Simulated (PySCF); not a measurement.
# BrGeH5OSi: runs on many settings, part 2 of 2

PySCF 2.14.0. Atoms count from 0. Earlier steps stand in the parts before.

## (4) NMR shieldings: HCTH407/pcSseg-1

The job: settings as JSON, then the geometry in Å.

```
{"job": {"kind": "nmr", "xc": "HCTH407", "basis": "pcSseg-1", "pop": true, "scf": {"damp": 0.9, "max_cycle": 77}}, "charge": 0, "multiplicity": 1}
Si    -1.630892    -0.133023    -0.201533
O     -0.159352     0.127783     0.468329
Ge     1.545422     0.273183     0.351668
Br     2.267098    -1.259152    -1.141916
H     -2.061964     1.151788    -0.750916
H     -2.408929    -0.585738     0.945445
H     -1.494491    -1.145302    -1.247650
H      1.886089     1.647731    -0.167682
H      2.070580    -0.071277     1.719075
```

Level: GIAO HCTH407/pcSseg-1 NMR shielding, non-relativistic, gas phase.

The program printed:

```text
damping 0.90 in the first 6 cycles
final grid: 76112 points
cycle   1  E = -5020.8183241376  dE = -1.435e+00  |g| = 1.336e+00  |ddm| = 3.000e+00
cycle   2  E = -5020.9084016848  dE = -9.008e-02  |g| = 1.030e+00  |ddm| = 1.730e-01
cycle   3  E = -5020.9577662153  dE = -4.936e-02  |g| = 8.043e-01  |ddm| = 1.365e-01
cycle   4  E = -5020.9841044145  dE = -2.634e-02  |g| = 6.390e-01  |ddm| = 1.052e-01
cycle   5  E = -5020.9979546899  dE = -1.385e-02  |g| = 5.181e-01  |ddm| = 7.963e-02
cycle   6  E = -5020.9526747096  dE =  4.528e-02  |g| = 6.222e-01  |ddm| = 6.921e-01
cycle   7  E = -5020.7761759772  dE =  1.765e-01  |g| = 1.216e+00  |ddm| = 1.165e+00
cycle   8  E = -5021.0138556416  dE = -2.377e-01  |g| = 7.151e-02  |ddm| = 7.258e-01
cycle   9  E = -5021.0140710572  dE = -2.154e-04  |g| = 5.108e-02  |ddm| = 9.413e-02
cycle  10  E = -5021.0145156107  dE = -4.446e-04  |g| = 6.668e-03  |ddm| = 4.851e-02
cycle  11  E = -5021.0145204330  dE = -4.822e-06  |g| = 2.100e-03  |ddm| = 6.357e-03
cycle  12  E = -5021.0145212407  dE = -8.077e-07  |g| = 4.866e-04  |ddm| = 2.498e-03
cycle  13  E = -5021.0145213095  dE = -6.879e-08  |g| = 5.286e-05  |ddm| = 7.105e-04
cycle  14  E = -5021.0145213103  dE = -7.458e-10  |g| = 1.060e-05  |ddm| = 7.170e-05
converged SCF energy = -5021.0145213103

GIAO shielding tensors (ppm)
atom      isotropic    diamagn.    paramagn.     s11        s22        s33       span
  0 Si     393.399     880.711    -487.311    350.462    366.187    463.549    113.087
  1 O      295.362     403.387    -108.025    191.584    300.103    394.400    202.817
  2 Ge    1272.408    2756.353   -1483.945   1162.201   1272.339   1382.684    220.482
  3 Br    2554.813    3127.596    -572.783   2214.991   2629.142   2820.306    605.315
  4 H       26.410      29.509      -3.099     22.736     24.517     31.977      9.241
  5 H       26.427      29.301      -2.873     22.558     24.584     32.141      9.583
  6 H       26.287      29.839      -3.552     22.127     26.060     30.673      8.546
  7 H       25.444      27.549      -2.104     18.200     20.659     37.474     19.273
  8 H       25.566      27.363      -1.796     18.211     20.713     37.776     19.565
```

It took 21 s on 1 thread of Arm Neoverse V1, shared host; peak memory 0.7 GiB.

Despite heavy damping, the SCF converged in 14 cycles.

The references, computed at this level on geometries of the same kind, shield at (ppm): 1H TMS 31.67, 29Si TMS 343.4, 17O H2O 334.2. Their shielding less the atom's gives the shift. The references are single molecules in the gas phase, so shifts against H2O, NH3, PH3, H3PO4 or CFCl3 are not on the usual liquid scales and can be off by tens of ppm. Atoms listed in one row are averaged.

```tsv
atoms	environment	σ (ppm)	δ (ppm)
H7, H8	hydrogen on a germanium bonded to Br, O	25.51	6.16
H4, H5, H6	hydrogen on a silicon bonded to O	26.37	5.30
Si0	silicon bonded to O, 3 H	393.4	-50.0
O1	oxygen bonded to Ge, Si	295.4	38.8
Ge2	germanium bonded to Br, O, 2 H	1272	–
Br3	bromine bonded to Ge	2555	–
```

Charges from the same density, by scheme (e):

```tsv
atoms	Mulliken	IAO	Hirshfeld	ESP fit
Si0	0.71	0.87	0.38	0.58
O1	-0.79	-0.84	-0.31	-0.33
Ge2	0.86	0.85	0.42	0.20
Br3	-0.35	-0.26	-0.13	-0.13
```

Mayer bond orders: Si0–O1 0.94, O1–Ge2 0.83, Ge2–Br3 0.93.

## (5) Spin-spin couplings: LDA/def2-SVPD

Settings changed since step 4:

```diff
@@ -1,2 +1,2 @@
-{"job": {"kind": "nmr", "xc": "HCTH407", "basis": "pcSseg-1", "pop": true, "scf": {"damp": 0.9, "max_cycle": 77}}, "charge": 0, "multiplicity": 1}
+{"job": {"kind": "j", "xc": "LDA", "basis": "def2-SVPD", "scf": {"aux": "def2-qzvpp-jkfit"}}, "charge": 0, "multiplicity": 1}
 Si    -1.630892    -0.133023    -0.201533
```

Method: LDA/def2-SVPD indirect spin-spin coupling, non-relativistic, gas phase.

The program printed:

```text
final grid: 76112 points
cycle   1  E = -5009.6515827845  dE = -1.241e+00  |g| = 1.045e+00  |ddm| = 3.918e+00
cycle   2  E = -5008.3194390174  dE =  1.332e+00  |g| = 2.689e+00  |ddm| = 3.316e+00
cycle   3  E = -5009.7846090131  dE = -1.465e+00  |g| = 4.275e-01  |ddm| = 2.891e+00
cycle   4  E = -5009.8167806508  dE = -3.217e-02  |g| = 1.680e-01  |ddm| = 7.237e-01
cycle   5  E = -5009.8211456613  dE = -4.365e-03  |g| = 5.354e-02  |ddm| = 2.481e-01
cycle   6  E = -5009.8217838114  dE = -6.382e-04  |g| = 1.117e-02  |ddm| = 9.077e-02
cycle   7  E = -5009.8218230814  dE = -3.927e-05  |g| = 2.642e-03  |ddm| = 1.931e-02
cycle   8  E = -5009.8218247855  dE = -1.704e-06  |g| = 8.050e-04  |ddm| = 4.544e-03
cycle   9  E = -5009.8218249558  dE = -1.703e-07  |g| = 1.674e-04  |ddm| = 1.425e-03
cycle  10  E = -5009.8218249608  dE = -5.086e-09  |g| = 4.807e-05  |ddm| = 3.128e-04
cycle  11  E = -5009.8218249615  dE = -6.930e-10  |g| = 7.414e-06  |ddm| = 1.083e-04
converged SCF energy = -5009.8218249615

Indirect spin-spin couplings (Hz)
  i      j    bonds     total        FC       PSO       DSO        SD
  0 Si   1 O    1    -24.183   -20.340    -4.253     0.096     0.314
  0 Si   4 H    1   -150.639  -151.214     1.060    -0.326    -0.159
  0 Si   5 H    1   -159.030  -159.600     1.079    -0.319    -0.190
  0 Si   6 H    1   -148.798  -149.254     0.982    -0.355    -0.170
  0 Si   7 H    3      0.353     0.233    -0.104     0.252    -0.027
  0 Si   8 H    3     -3.331    -3.513    -0.178     0.408    -0.048
  1 O    4 H    2     -6.898    -6.845    -0.051    -0.025     0.023
  1 O    5 H    2    -13.433   -13.303    -0.077    -0.073     0.021
  1 O    6 H    2     -3.288    -3.239    -0.071    -0.014     0.036
  1 O    7 H    2     -8.638    -9.077     0.049     0.331     0.060
  1 O    8 H    2    -17.028   -17.359     0.040     0.251     0.040
  4 H    5 H    2      8.398    10.031     0.593    -2.275     0.050
  4 H    6 H    2      7.671     8.993     0.530    -1.912     0.060
  4 H    7 H    4      0.339     0.039     0.030     0.265     0.004
  4 H    8 H    4     -1.034     0.289     0.642    -1.966     0.001
  5 H    6 H    2      7.105     8.603     0.559    -2.110     0.053
  5 H    7 H    4     -0.444     0.654     0.627    -1.725     0.001
  5 H    8 H    4     -0.558    -0.243     0.342    -0.660     0.003
  6 H    7 H    4     -1.005    -0.111     0.426    -1.316    -0.004
  6 H    8 H    4     -1.454    -0.155     0.569    -1.867    -0.001
  7 H    8 H    2     28.433    32.906     0.865    -5.412     0.074
```

It took 16 s on 1 thread of Arm Neoverse V1, shared host; peak memory 0.62 GiB.

The basis is not made for couplings: without tight functions at the nuclei these values are rough.

Key values: J(Si0,H4) -152.8 Hz, J(H7,H8) 28.4 Hz, J(Si0,O1) -24.2 Hz (means over like pairs).

## (6) Indirect couplings: BP86/aug-pcSseg-1 in dimethylsulfoxide

Settings changed since step 5:

```diff
@@ -1,2 +1,2 @@
-{"job": {"kind": "j", "xc": "LDA", "basis": "def2-SVPD", "scf": {"aux": "def2-qzvpp-jkfit"}}, "charge": 0, "multiplicity": 1}
+{"job": {"kind": "j", "xc": "BP86", "basis": "aug-pcSseg-1", "solvent": "dimethylsulfoxide", "grid": 3}, "charge": 0, "multiplicity": 1}
 Si    -1.630892    -0.133023    -0.201533
```

With the program's defaults for keys left out, this is: BP86/aug-pcSseg-1 indirect spin-spin coupling, non-relativistic, IEF-PCM dimethylsulfoxide.

The program printed:

```text
coarse grid: 38704 points
cycle   1  E = -5018.8238298053  dE = -1.414e+00  |g| = 1.660e+00  |ddm| = 4.243e+00
cycle   2  E = -5017.4435313019  dE =  1.380e+00  |g| = 2.969e+00  |ddm| = 4.575e+00
cycle   3  E = -5018.9155966368  dE = -1.472e+00  |g| = 8.709e-01  |ddm| = 4.379e+00
cycle   4  E = -5019.0531328609  dE = -1.375e-01  |g| = 2.043e-01  |ddm| = 1.158e+00
cycle   5  E = -5019.0564084984  dE = -3.276e-03  |g| = 9.400e-02  |ddm| = 3.078e-01
cycle   6  E = -5019.0575258156  dE = -1.117e-03  |g| = 1.504e-02  |ddm| = 1.248e-01
cycle   7  E = -5019.0575634141  dE = -3.760e-05  |g| = 4.741e-03  |ddm| = 2.507e-02
cycle   8  E = -5019.0575684280  dE = -5.014e-06  |g| = 1.295e-03  |ddm| = 8.387e-03
final grid: 123368 points
cycle   9  E = -5019.0575565258  dE =  5.129e-07  |g| = 2.316e-03  |ddm| = 6.734e-03
cycle  10  E = -5019.0575529316  dE =  3.594e-06  |g| = 5.002e-03  |ddm| = 8.990e-03
cycle  11  E = -5019.0575574125  dE = -4.481e-06  |g| = 6.291e-04  |ddm| = 6.164e-03
cycle  12  E = -5019.0575574770  dE = -6.443e-08  |g| = 5.245e-05  |ddm| = 7.977e-04
cycle  13  E = -5019.0575574774  dE = -4.566e-10  |g| = 7.151e-06  |ddm| = 7.730e-05
converged SCF energy = -5019.0575574774

Indirect spin-spin couplings (Hz)
  i      j    bonds     total        FC       PSO       DSO        SD
  0 Si   1 O    1    -13.088    -8.225    -5.324     0.096     0.364
  0 Si   4 H    1   -192.364  -192.713     1.104    -0.315    -0.441
  0 Si   5 H    1   -201.971  -202.320     1.102    -0.308    -0.444
  0 Si   6 H    1   -187.372  -187.691     1.108    -0.344    -0.445
  0 Si   7 H    3      0.187     0.095    -0.132     0.251    -0.028
  0 Si   8 H    3     -5.038    -5.164    -0.227     0.408    -0.055
  1 O    4 H    2     -5.361    -5.349    -0.013    -0.023     0.024
  1 O    5 H    2    -10.429   -10.365    -0.016    -0.072     0.025
  1 O    6 H    2     -2.723    -2.714    -0.037    -0.012     0.040
  1 O    7 H    2     -6.280    -6.741     0.049     0.332     0.080
  1 O    8 H    2    -13.441   -13.811     0.065     0.251     0.054
  4 H    5 H    2      8.505     9.746     1.013    -2.292     0.038
  4 H    6 H    2      7.733     8.730     0.884    -1.927     0.047
  4 H    7 H    4      0.271     0.014    -0.011     0.263     0.005
  4 H    8 H    4     -0.756     0.332     0.880    -1.970     0.002
  5 H    6 H    2      7.098     8.228     0.953    -2.125     0.041
  5 H    8 H    4     -0.524    -0.286     0.423    -0.664     0.003
  6 H    7 H    4     -0.882    -0.133     0.573    -1.320    -0.003
  6 H    8 H    4     -1.290    -0.201     0.781    -1.871    -0.000
  7 H    8 H    2     33.715    37.671     1.397    -5.430     0.077
```

Wall time 27 s (1 thread of Arm Neoverse V1, shared host); peak memory 0.79 GiB.

This basis has no tight s functions, so the Fermi-contact terms are rough.

Key values: J(Si0,H4) -193.9 Hz, J(H7,H8) 33.7 Hz, J(Si0,O1) -13.1 Hz (means over like pairs).

## (7) Run by run: spin-spin couplings

Couplings (Hz), each a mean over the pairs like the one named, with basis size and wall time:

```tsv
run	Si0–H4	H7–H8	O1–H7	H4–H5	O1–H4	Si0–O1	Si0–H7	functions	time
wB97X-D/cc-pVTZ	-152.6	33.3	-10.9	10.2	-6.6	-3.9	-2.0	220	84 s
LDA/def2-SVPD	-152.8	28.4	-12.8	7.7	-7.9	-24.2	-1.5	166	16 s
BP86/aug-pcSseg-1 in dimethylsulfoxide	-193.9	33.7	-9.9	7.8	-6.2	-13.1	-2.4	204	27 s
```

## (8) Outcome

This closing draws on all 2 parts.

| quantity | value |
| --- | --- |
| largest coupling of the table (wB97X-D/cc-pVTZ) | 1J(Si,H) Si0–H4, -152.6 Hz |
| lowest singlet (revPBE/pcseg-1) | 6.17 eV (201 nm), f = 0.000 |
| brightest single state of those computed | state 8, 6.93 eV, f = 0.048 |
| lowest triplet | 5.89 eV |
| 1H shifts against TMS (HCTH407/pcSseg-1, means over atoms taken as alike) | 6.16, 5.30 ppm |
| 29Si shifts against TMS (HCTH407/pcSseg-1) | -50.0 ppm |
| 17O shifts against H2O (HCTH407/pcSseg-1) | 38.8 ppm |
| shieldings of Ge, Br (HCTH407/pcSseg-1) | Ge2 1272.4, Br3 2554.8 ppm |
| range of J(Si0,H4), mean over like pairs | -193.9 to -152.6 Hz |

**Reading.** Single values in the summary come from the first run of each kind that ended normally (wB97X-D/cc-pVTZ; revPBE/pcseg-1; HCTH407/pcSseg-1), which need not be the best level. In the run at wB97X-D/cc-pVTZ, the largest coupling of the table is Si0–H4 (mean over like pairs), -152.6 Hz, of which the Fermi-contact term gives -153.4 Hz. Couplings across rotatable bonds belong to this one conformer; where others are populated, the observed values are averages. The first singlet state (HOMO→LUMO+1 0.80, HOMO→LUMO 0.18) lies at 6.17 eV and is dark; of the 12 states computed, the strongest absorption comes from states 5 to 6 together at 6.58 eV. The lowest triplet lies 0.29 eV below the lowest singlet (triplets in Tamm-Dancoff, singlets in full TDDFT). The basis of revPBE/pcseg-1 has no diffuse functions, so Rydberg states are missing and the high states are unreliable. At HCTH407/pcSseg-1: The largest span, 605 ppm, is at Br3, where the paramagnetic term is -573 ppm. The coupling Si0–H4, as a mean over pairs of its kind, runs from -193.9 Hz (BP86/aug-pcSseg-1 in dimethylsulfoxide) to -152.6 Hz (wB97X-D/cc-pVTZ). Spin-orbit coupling is left out, which matters for shieldings and couplings at and beside the heavy atoms. Couplings from bases without tight functions are rough.
